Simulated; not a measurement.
# ScB3: structure types compared

Which of 2 starting structures gives the lowest energy for ScB3? Each is relaxed alike.

Program: an electronic-structure code. Level of theory: DFT PBE, scalar-relativistic, plane waves, PAW. These are calculated values, not measurements.

### Step 1. Starting point

The structure is hexagonal, space group P6_3/mcm (No. 193). Conventional cell: a = 4.984 Å, b = 4.984 Å, c = 4.852 Å, α = 90.00°, β = 90.00°, γ = 120.00°. Sc (site symmetry -3m) is surrounded by 6 B at 1.77 Å. B (site symmetry m2m) has 2 Sc at 1.77 Å as nearest neighbours.

Coordinates:

```xyz
8
Lattice="4.9837 0.0000 0.0000 -2.4918 4.3160 0.0000 0.0000 0.0000 4.8520" Properties=species:S:1:pos:R:3 pbc="T T T"
Sc    0.0000    0.0000    0.0000
Sc    0.0000    0.0000    2.4260
B     1.2958    0.0000    1.2130
B     0.6479    1.1222    3.6390
B    -0.6479    1.1222    1.2130
B     3.6879    0.0000    3.6390
B     1.8440    3.1938    1.2130
B    -1.8440    3.1938    3.6390
```

This is candidate A: K3N type (P6_3/mcm, No. 193).

### Step 2. Quick check of gap, pressure and forces (candidate A)

File input.yaml:

```yaml
crystal:
  lattice:
    - [4.9836561816, 0.0, 0.0]
    - [-2.4918280908, 4.315972857, 0.0]
    - [0.0, 0.0, 4.8520017356]
  atoms:
    - { symbol: Sc, position: [0.0, 0.0, 0.0] }
    - { symbol: Sc, position: [0.0, 0.0, 0.5] }
    - { symbol: B, position: [0.26, 0.0, 0.25] }
    - { symbol: B, position: [0.26, 0.26, 0.75] }
    - { symbol: B, position: [0.0, 0.26, 0.25] }
    - { symbol: B, position: [0.74, 0.0, 0.75] }
    - { symbol: B, position: [0.74, 0.74, 0.25] }
    - { symbol: B, position: [0.0, 0.74, 0.75] }
basis:
  ecutwfc: 420
kpoints:
  mp_grid: { grid: [6, 6, 4] }
hamiltonian:
  xc: pbe
scf:
  occupations: { method: gaussian, width: 0.1 }
  lower_state_search: "off"
output:
  forces: true
  stress: true
  eigenvalues: true
```

On the command line:

```bash
$ dft run input.yaml --threads 1 --pin off --max-ram 2560MiB --backend cpu --events-out ev --progress --plain --runs-dir out
```

Output (excerpt; [...] marks lines left out):

```text
[...]
SCF converged after 8 iterations
Free energy (F): -5167.577459 eV
[...]
E sigma→0 (E₀):  -5167.564748 eV
Entropy (-TS):   -0.025423 eV (-3.178 meV/atom)
Fermi energy:    6.146731 eV
[...]
--- Forces (eV/Å), atoms counted from 1 ---
  atom   1  Sc    -0.00000000     0.00000000     0.00000000
  atom   2  Sc     0.00000000     0.00000000    -0.00000000
  atom   3  B      7.99712465     0.00000000     0.00000000
  atom   4  B      3.99856232     6.92571310     0.00000000
  atom   5  B     -3.99856232     6.92571310     0.00000000
  atom   6  B     -7.99712465    -0.00000000     0.00000000
  atom   7  B     -3.99856232    -6.92571310     0.00000000
  atom   8  B      3.99856232    -6.92571310     0.00000000
[...]
--- Stress (GPa, compression-positive) ---
       42.898178       0.000000       0.000000
        0.000000      42.898178       0.000000
        0.000000       0.000000     111.682510
  P = ⅓ Tr σ = 65.8263 GPa (658.263 kbar)
--- Band table (eV; the first three rows and the last of 21) ---
  k-point 0: bands = ["-40.1476", "-39.4377", "-21.8507", "-19.3466", "-19.3466", "-18.7129", "-18.7129", "-18.1710", "-2.0060", "0.6972", "0.6972", "2.0615", "2.9546", "2.9546", "3.2655", "4.0241", "4.1215", "4.1215", "5.4999", "5.4999", "7.3423", "7.6950", "7.6950", "9.3616", "9.3616", [...]
[...]
```

Wall time 4.2 s (1 thread of Intel Xeon Platinum 8259CL at 2.50GHz (Skylake/Cascade Lake), shared host); peak memory 0.43 GiB.

Read-out: pressure 65.8 GPa, largest force 8.00 eV/Å, gap on this mesh none (metal). Stress or forces are large, so a loose relaxation on a coarse mesh comes first.

(Continued in part 2 of 4.)
